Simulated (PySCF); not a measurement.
# C7H12: a tour of settings, part 2 of 2

PySCF 2.14.0. Atoms count from 0. The steps go on from the part before.

## Step 5: Indirect couplings: B97-D/6-31++G**

Job settings and geometry (Å):

```
{"job": {"kind": "j", "xc": "B97-D", "basis": "6-31++G**"}, "charge": 0, "multiplicity": 1}
C      1.363187    -0.357011    -0.605532
C      0.942276     1.119680    -0.460233
C     -0.275738     1.043383     0.467064
C     -1.439561     0.427748    -0.317257
C     -1.019132    -1.048974    -0.463349
C      0.333829    -1.097537     0.255281
C      0.113892    -0.105638     1.397120
H      1.341417    -0.694108    -1.641473
H      2.371102    -0.518429    -0.221434
H      1.735835     1.712619    -0.003841
H      0.692174     1.576021    -1.417600
H     -0.522680     1.991565     0.943401
H     -1.579905     0.915684    -1.281376
H     -2.370683     0.518723     0.243331
H     -0.933117    -1.354065    -1.505770
H     -1.735568    -1.712291     0.022691
H      0.643164    -2.103180     0.537821
H      1.017196     0.095322     1.970950
H     -0.687493    -0.400264     2.072743
```

With the program's defaults for keys left out, this is: B97-D/6-31++G** indirect spin-spin coupling, non-relativistic, gas phase.

The program printed:

```text
coarse grid: 15048 points
cycle   1  E = -273.7219339486  dE =  6.285e-01  |g| = 6.023e-01  |ddm| = 5.170e+00
cycle   2  E = -273.5090627742  dE =  2.129e-01  |g| = 1.093e+00  |ddm| = 1.291e+01
cycle   3  E = -273.8279090637  dE = -3.188e-01  |g| = 9.036e-02  |ddm| = 1.005e+01
cycle   4  E = -273.8296274694  dE = -1.718e-03  |g| = 2.618e-02  |ddm| = 5.699e-01
cycle   5  E = -273.8297550101  dE = -1.275e-04  |g| = 1.227e-02  |ddm| = 1.102e-01
cycle   6  E = -273.8297914914  dE = -3.648e-05  |g| = 9.667e-04  |ddm| = 5.286e-02
cycle   7  E = -273.8297917247  dE = -2.333e-07  |g| = 3.969e-04  |ddm| = 6.063e-03
final grid: 142920 points
cycle   8  E = -273.7502600556  dE = -1.244e-04  |g| = 4.350e-03  |ddm| = 2.705e-01
cycle   9  E = -273.7502509432  dE =  9.112e-06  |g| = 7.358e-03  |ddm| = 4.621e-02
cycle  10  E = -273.7502646884  dE = -1.375e-05  |g| = 3.941e-04  |ddm| = 3.382e-02
cycle  11  E = -273.7502647174  dE = -2.896e-08  |g| = 2.209e-04  |ddm| = 4.764e-03
cycle  12  E = -273.7502647292  dE = -1.180e-08  |g| = 4.550e-05  |ddm| = 1.373e-03
cycle  13  E = -273.7502647297  dE = -5.177e-10  |g| = 9.250e-06  |ddm| = 2.376e-04
converged SCF energy = -273.7502647297

Indirect spin-spin couplings (Hz)
  i      j    bonds     total        FC       PSO       DSO        SD
  0 C    1 C    1     51.341    50.961     0.134     0.246         -
  0 C    2 C    2      2.403     2.431    -0.081     0.053         -
  0 C    3 C    3      1.284     1.269     0.007     0.008         -
  0 C    4 C    2     -1.080    -0.947    -0.178     0.045         -
  0 C    5 C    1     53.231    53.399    -0.441     0.273         -
  0 C    6 C    2      2.365     2.422    -0.110     0.054         -
  0 C    7 H    1    144.224   142.576     0.665     0.983         -
  0 C    8 H    1    141.019   139.338     0.716     0.965         -
  0 C    9 H    2     -3.635    -3.693     0.128    -0.071         -
  0 C   10 H    2     -1.933    -1.969     0.111    -0.074         -
  0 C   11 H    3      5.930     6.077     0.297    -0.444         -
  0 C   12 H    4     -0.217    -0.197     0.039    -0.059         -
  0 C   13 H    4     -0.602    -0.488     0.297    -0.412         -
  0 C   14 H    3      4.639     4.577    -0.111     0.173         -
  0 C   15 H    3      7.215     7.370     0.256    -0.411         -
  0 C   16 H    2     -1.338    -1.281     0.037    -0.095         -
  0 C   17 H    3      1.735     1.682    -0.058     0.111         -
  0 C   18 H    3      7.483     7.624     0.323    -0.464         -
  1 C    2 C    1     53.207    53.373    -0.439     0.273         -
  1 C    3 C    2     -1.077    -0.944    -0.178     0.045         -
  1 C    4 C    3      1.289     1.274     0.007     0.008         -
  1 C    5 C    2      2.396     2.424    -0.081     0.053         -
  1 C    6 C    2      2.383     2.440    -0.111     0.054         -
  1 C    7 H    2     -1.940    -1.976     0.110    -0.074         -
  1 C    8 H    2     -3.653    -3.710     0.128    -0.070         -
  1 C    9 H    1    140.991   139.311     0.716     0.965         -
  1 C   10 H    1    144.232   142.583     0.665     0.983         -
  1 C   11 H    2     -1.339    -1.282     0.038    -0.095         -
  1 C   12 H    3      4.650     4.589    -0.111     0.173         -
  1 C   13 H    3      7.216     7.371     0.256    -0.411         -
  1 C   14 H    4     -0.217    -0.198     0.039    -0.058         -
  1 C   15 H    4     -0.603    -0.488     0.297    -0.412         -
  1 C   16 H    3      5.942     6.088     0.297    -0.444         -
  1 C   17 H    3      1.722     1.668    -0.057     0.111         -
  1 C   18 H    3      7.464     7.605     0.323    -0.464         -
  2 C    3 C    1     53.222    53.390    -0.441     0.273         -
  2 C    4 C    2      2.398     2.426    -0.081     0.053         -
  2 C    5 C    2     -4.624    -4.709    -0.015     0.101         -
  2 C    6 C    1     45.452    45.757    -0.585     0.280         -
  2 C    7 H    3      2.157     2.267     0.174    -0.285         -
  2 C    8 H    3      0.831     0.920     0.191    -0.280         -
  2 C    9 H    2     -2.463    -2.437    -0.032     0.006         -
  2 C   10 H    2     -2.842    -2.908     0.068    -0.002         -
  2 C   11 H    1    143.636   142.003     0.478     1.156         -
  2 C   12 H    2     -2.837    -2.902     0.068    -0.003         -
  2 C   13 H    2     -2.463    -2.437    -0.032     0.006         -
  2 C   14 H    3      2.149     2.259     0.174    -0.284         -
  2 C   15 H    3      0.841     0.930     0.192    -0.281         -
  2 C   16 H    3      7.856     7.980     0.351    -0.475         -
  2 C   17 H    2     -2.011    -1.984     0.003    -0.030         -
  2 C   18 H    2     -2.006    -1.979     0.003    -0.030         -
  3 C    4 C    1     51.344    50.964     0.134     0.246         -
  3 C    5 C    2      2.394     2.422    -0.081     0.053         -
  3 C    6 C    2      2.388     2.444    -0.110     0.054         -
  3 C    7 H    4     -0.217    -0.197     0.040    -0.060         -
  3 C    8 H    4     -0.602    -0.487     0.297    -0.412         -
  3 C    9 H    3      7.212     7.366     0.256    -0.410         -
  3 C   10 H    3      4.656     4.595    -0.112     0.173         -
  3 C   11 H    2     -1.335    -1.277     0.037    -0.095         -
  3 C   12 H    1    144.260   142.612     0.665     0.983         -
  3 C   13 H    1    141.014   139.333     0.716     0.965         -
  3 C   14 H    2     -1.932    -1.968     0.110    -0.074         -
  3 C   15 H    2     -3.647    -3.704     0.128    -0.071         -
  3 C   16 H    3      5.932     6.078     0.298    -0.444         -
  3 C   17 H    3      7.470     7.611     0.323    -0.464         -
  3 C   18 H    3      1.723     1.669    -0.057     0.111         -
  4 C    5 C    1     53.199    53.366    -0.439     0.273         -
  4 C    6 C    2      2.386     2.442    -0.110     0.054         -
  4 C    7 H    3      4.628     4.567    -0.111     0.172         -
  4 C    8 H    3      7.220     7.375     0.256    -0.411         -
  4 C    9 H    4     -0.604    -0.490     0.297    -0.412         -
  4 C   10 H    4     -0.217    -0.198     0.039    -0.058         -
  4 C   11 H    3      5.937     6.084     0.297    -0.444         -
  4 C   12 H    2     -1.942    -1.978     0.110    -0.073         -
  4 C   13 H    2     -3.641    -3.699     0.128    -0.071         -
  4 C   14 H    1    144.248   142.600     0.665     0.983         -
  4 C   15 H    1    141.039   139.359     0.715     0.965         -
  4 C   16 H    2     -1.326    -1.269     0.038    -0.095         -
  4 C   17 H    3      7.477     7.619     0.323    -0.464         -
  4 C   18 H    3      1.732     1.679    -0.058     0.111         -
  5 C    6 C    1     45.481    45.788    -0.587     0.280         -
  5 C    7 H    2     -2.831    -2.896     0.068    -0.003         -
  5 C    8 H    2     -2.465    -2.439    -0.032     0.006         -
  5 C    9 H    3      0.846     0.935     0.192    -0.281         -
  5 C   10 H    3      2.133     2.243     0.174    -0.284         -
  5 C   11 H    3      7.848     7.972     0.351    -0.475         -
  5 C   12 H    3      2.147     2.257     0.174    -0.285         -
  5 C   13 H    3      0.838     0.927     0.192    -0.281         -
  5 C   14 H    2     -2.840    -2.905     0.067    -0.002         -
  5 C   15 H    2     -2.469    -2.443    -0.032     0.006         -
  5 C   16 H    1    143.637   142.004     0.478     1.156         -
  5 C   17 H    2     -1.997    -1.970     0.004    -0.031         -
  5 C   18 H    2     -1.998    -1.971     0.004    -0.031         -
  6 C    7 H    3      6.042     6.190     0.301    -0.449         -
  6 C    8 H    3      0.357     0.367     0.004    -0.014         -
  6 C    9 H    3      0.349     0.360     0.005    -0.016         -
  6 C   10 H    3      6.018     6.165     0.301    -0.448         -
  6 C   11 H    2     -1.345    -1.284     0.056    -0.118         -
  6 C   12 H    3      6.028     6.175     0.301    -0.448         -
  6 C   13 H    3      0.356     0.366     0.004    -0.015         -
  6 C   14 H    3      6.037     6.184     0.301    -0.448         -
  6 C   15 H    3      0.356     0.367     0.004    -0.015         -
  6 C   16 H    2     -1.351    -1.289     0.056    -0.118         -
  6 C   17 H    1    142.942   141.287     0.612     1.043         -
  6 C   18 H    1    142.960   141.304     0.612     1.043         -
  7 H    8 H    2    -13.975   -13.647     1.672    -2.000         -
  7 H    9 H    3      2.683     3.343     1.271    -1.930         -
  7 H   10 H    3      7.953     7.729    -0.358     0.582         -
  7 H   11 H    4     -0.970    -0.362     1.355    -1.963         -
  7 H   13 H    5     -0.451     0.027     1.078    -1.557         -
  7 H   15 H    4     -0.218     0.212     0.924    -1.354         -
  7 H   16 H    3      0.292     0.556     0.577    -0.841         -
  7 H   17 H    4     -0.668    -0.091     1.245    -1.822         -
  7 H   18 H    4      1.005     1.619     1.426    -2.040         -
  8 H    9 H    3     10.604    10.358    -0.385     0.630         -
  8 H   10 H    3      2.713     3.374     1.274    -1.934         -
  8 H   11 H    4     -0.415     0.091     1.113    -1.619         -
  8 H   12 H    5     -0.452     0.026     1.078    -1.557         -
  8 H   13 H    5     -0.821    -0.280     1.288    -1.828         -
  8 H   14 H    4     -0.217     0.214     0.925    -1.355         -
  8 H   15 H    4      1.903     2.424     1.254    -1.776         -
  8 H   16 H    3      3.810     3.762    -0.036     0.084         -
  8 H   17 H    4      0.281    -0.040    -0.773     1.094         -
  8 H   18 H    4     -0.717    -0.189     1.133    -1.660         -
  9 H   10 H    2    -13.988   -13.661     1.670    -1.996         -
  9 H   11 H    3      3.825     3.776    -0.036     0.084         -
  9 H   12 H    4     -0.216     0.214     0.923    -1.353         -
  9 H   13 H    4      1.904     2.426     1.253    -1.775         -
  9 H   14 H    5     -0.452     0.026     1.078    -1.556         -
  9 H   15 H    5     -0.822    -0.282     1.288    -1.828         -
  9 H   16 H    4     -0.412     0.094     1.115    -1.621         -
  9 H   17 H    4      0.278    -0.040    -0.768     1.087         -
  9 H   18 H    4     -0.720    -0.192     1.133    -1.661         -
 10 H   11 H    3      0.288     0.553     0.578    -0.842         -
 10 H   13 H    4     -0.214     0.216     0.924    -1.354         -
 10 H   15 H    5     -0.453     0.025     1.078    -1.556         -
 10 H   16 H    4     -0.971    -0.363     1.354    -1.962         -
 10 H   17 H    4     -0.670    -0.093     1.245    -1.823         -
 10 H   18 H    4      0.993     1.607     1.425    -2.039         -
 11 H   12 H    3      0.284     0.549     0.578    -0.843         -
 11 H   13 H    3      3.819     3.771    -0.036     0.084         -
 11 H   14 H    4     -0.970    -0.362     1.355    -1.963         -
 11 H   15 H    4     -0.413     0.093     1.114    -1.620         -
 11 H   17 H    3      1.306     1.485     0.378    -0.558         -
 11 H   18 H    3      1.306     1.486     0.378    -0.558         -
 12 H   13 H    2    -13.982   -13.654     1.671    -1.999         -
 12 H   14 H    3      7.951     7.726    -0.360     0.585         -
 12 H   15 H    3      2.693     3.353     1.272    -1.932         -
 12 H   16 H    4     -0.971    -0.363     1.354    -1.962         -
 12 H   17 H    4      0.996     1.610     1.425    -2.039         -
 12 H   18 H    4     -0.667    -0.090     1.245    -1.823         -
 13 H   14 H    3      2.695     3.355     1.273    -1.933         -
 13 H   15 H    3     10.604    10.358    -0.384     0.630         -
 13 H   16 H    4     -0.413     0.093     1.114    -1.620         -
 13 H   17 H    4     -0.717    -0.190     1.133    -1.660         -
 13 H   18 H    4      0.286    -0.033    -0.771     1.091         -
 14 H   15 H    2    -13.956   -13.627     1.673    -2.002         -
 14 H   16 H    3      0.288     0.552     0.577    -0.841         -
 14 H   17 H    4      1.002     1.616     1.426    -2.040         -
 14 H   18 H    4     -0.670    -0.092     1.246    -1.823         -
 15 H   16 H    3      3.820     3.772    -0.035     0.083         -
 15 H   17 H    4     -0.719    -0.191     1.133    -1.661         -
 15 H   18 H    4      0.282    -0.038    -0.771     1.091         -
 16 H   17 H    3      1.303     1.484     0.380    -0.561         -
 16 H   18 H    3      1.305     1.486     0.380    -0.561         -
 17 H   18 H    2    -11.926   -11.591     1.689    -2.025         -
```

Wall time 67 s (1 thread of Arm Neoverse N1, shared host).

The basis is not made for couplings: without tight functions at the nuclei these values are rough.

A choice of the couplings up to four bonds, sorted by the number of bonds, with means over like pairs; isotopes 13C, 1H:

```tsv
pair	bonds	J (Hz)	Fermi contact (Hz)	dihedral (°)
C0–H7	1	144.2	142.6	–
C2–H11	1	143.6	142.0	–
C6–H17	1	143.0	141.3	–
C0–H8	1	141.0	139.3	–
C0–C5	1	53.2	53.4	–
C0–C1	1	51.3	51.0	–
C2–C6	1	45.5	45.8	–
H7–H8	2	-14.0	-13.6	–
H17–H18	2	-11.9	-11.6	–
C2–C5	2	-4.6	-4.7	–
C0–H9	2	-3.6	-3.7	–
C2–H10	2	-2.8	-2.9	–
C2–H9	2	-2.5	-2.4	–
C0–C2	2	2.4	2.4	–
C0–C6	2	2.4	2.4	–
C2–H17	2	-2.0	-2.0	–
H8–H9	3	10.6	10.4	0
H7–H10	3	8.0	7.7	0
C2–H16	3	7.9	8.0	180
C0–H18	3	7.5	7.6	173
C0–H15	3	7.2	7.4	170
C6–H7	3	6.0	6.2	-156
C0–H11	3	5.9	6.1	161
C0–H14	3	4.6	4.6	50
H8–H16	3	3.8	3.8	-43
H8–H15	4	1.9	2.4	–
```

The spin-dipole term was not solved, so all couplings lack that part.

## Step 6: Shielding tensors: PBE0/pcSseg-1

Same as in step 5 but for these lines:

```diff
@@ -1,2 +1,2 @@
-{"job": {"kind": "j", "xc": "B97-D", "basis": "6-31++G**"}, "charge": 0, "multiplicity": 1}
+{"job": {"kind": "nmr", "xc": "PBE0", "basis": "pcSseg-1", "pop": false, "scf": {"aux": "def2-universal-jkfit"}}, "charge": 0, "multiplicity": 1}
 C      1.363187    -0.357011    -0.605532
```

With the program's defaults for keys left out, this is: GIAO PBE0/pcSseg-1 NMR shielding, non-relativistic, gas phase.

The program printed:

```text
final grid: 142920 points
cycle   1  E = -273.5534456575  dE =  9.623e-01  |g| = 4.088e-01  |ddm| = 3.778e+00
cycle   2  E = -273.5279531037  dE =  2.549e-02  |g| = 5.370e-01  |ddm| = 8.725e-01
cycle   3  E = -273.6005521442  dE = -7.260e-02  |g| = 4.680e-02  |ddm| = 5.465e-01
cycle   4  E = -273.6009426863  dE = -3.905e-04  |g| = 1.375e-02  |ddm| = 5.809e-02
cycle   5  E = -273.6009757044  dE = -3.302e-05  |g| = 6.602e-03  |ddm| = 1.547e-02
cycle   6  E = -273.6009857075  dE = -1.000e-05  |g| = 3.207e-04  |ddm| = 5.220e-03
cycle   7  E = -273.6009857309  dE = -2.342e-08  |g| = 1.170e-04  |ddm| = 6.434e-04
cycle   8  E = -273.6009857341  dE = -3.169e-09  |g| = 3.811e-05  |ddm| = 1.807e-04
cycle   9  E = -273.6009857345  dE = -3.433e-10  |g| = 4.523e-06  |ddm| = 3.224e-05
converged SCF energy = -273.6009857345

GIAO shielding tensors (ppm)
atom      isotropic    diamagn.    paramagn.     s11        s22        s33       span
  0 C      154.430     247.001     -92.571    142.331    146.872    174.088     31.758
  1 C      154.429     247.015     -92.585    142.368    146.879    174.041     31.674
  2 C      147.086     246.084     -98.997    136.183    138.045    167.031     30.848
  3 C      154.432     247.016     -92.584    142.344    146.903    174.050     31.705
  4 C      154.438     247.007     -92.568    142.349    146.879    174.086     31.736
  5 C      147.129     246.074     -98.946    136.237    138.141    167.008     30.770
  6 C      147.141     248.550    -101.410    135.136    148.089    158.197     23.061
  7 H       30.547      30.146       0.401     26.634     27.469     37.538     10.905
  8 H       30.118      30.147      -0.029     25.156     27.068     38.132     12.976
  9 H       30.116      30.147      -0.031     25.156     27.065     38.127     12.971
 10 H       30.551      30.154       0.397     26.643     27.472     37.539     10.895
 11 H       29.611      31.325      -1.714     25.491     26.216     37.125     11.634
 12 H       30.550      30.152       0.399     26.643     27.470     37.538     10.895
 13 H       30.118      30.148      -0.030     25.159     27.065     38.130     12.971
 14 H       30.550      30.151       0.399     26.635     27.474     37.540     10.904
 15 H       30.117      30.144      -0.027     25.152     27.069     38.129     12.976
 16 H       29.613      31.322      -1.709     25.491     26.217     37.130     11.639
 17 H       30.631      31.495      -0.865     26.316     27.233     38.342     12.026
 18 H       30.632      31.497      -0.865     26.318     27.236     38.343     12.025
```

It took 43 s on 1 thread of Arm Neoverse N1, shared host.

Key values: δ C2 39.8, C6 39.8, C0 32.5, H11 2.11, H8 1.60 ppm (means over like atoms).

## Step 7: Side by side: NMR shifts

Isotropic shieldings (ppm), means over like atoms, with basis size and wall time:

```tsv
run	C6	C2	C0	H11	H8	H17	H7	functions	time
PW91/6-31G-J	145.9	146.1	153.9	30.63	31.08	31.44	31.55	132	40 s
PBE0/pcSseg-1	147.1	147.1	154.4	29.61	30.12	30.63	30.55	179	43 s
```

## Step 8: Outcome

The summary covers parts 1 to 2.

| quantity | value |
| --- | --- |
| shieldings of C, H (PW91/6-31G-J, a mean where the table joins atoms) | C6 145.9, C2 146.1, C0 153.9, H11 30.6, H8 31.1, H17 31.4, H7 31.5 ppm |
| surface potential, least and greatest | -0.15 V and 0.43 V |
| largest coupling of the table (B97-D/6-31++G**) | 1J(C,H) C0–H7, 144.2 Hz |
| range of the shielding of C6 | 145.9 to 147.1 ppm |
| property runs in this session | 5, of which 1 failed and 1 gave unsound results |

Single values in the summary come from the first run of each kind that ended normally (PW91/6-31G-J; B97-D/6-31++G**), which need not be the best level. In the run at B97-D/6-31++G**, the largest coupling of the table is C0–H7 (mean over like pairs), 144.2 Hz, of which the Fermi-contact term gives 142.6 Hz. Couplings across rotatable bonds belong to this one conformer; where others are populated, the observed values are averages. Across the 2 runs the shielding of C6 moves most, between 145.9 (PW91/6-31G-J) and 147.1 ppm (PBE0/pcSseg-1). Couplings from bases without tight functions are rough.
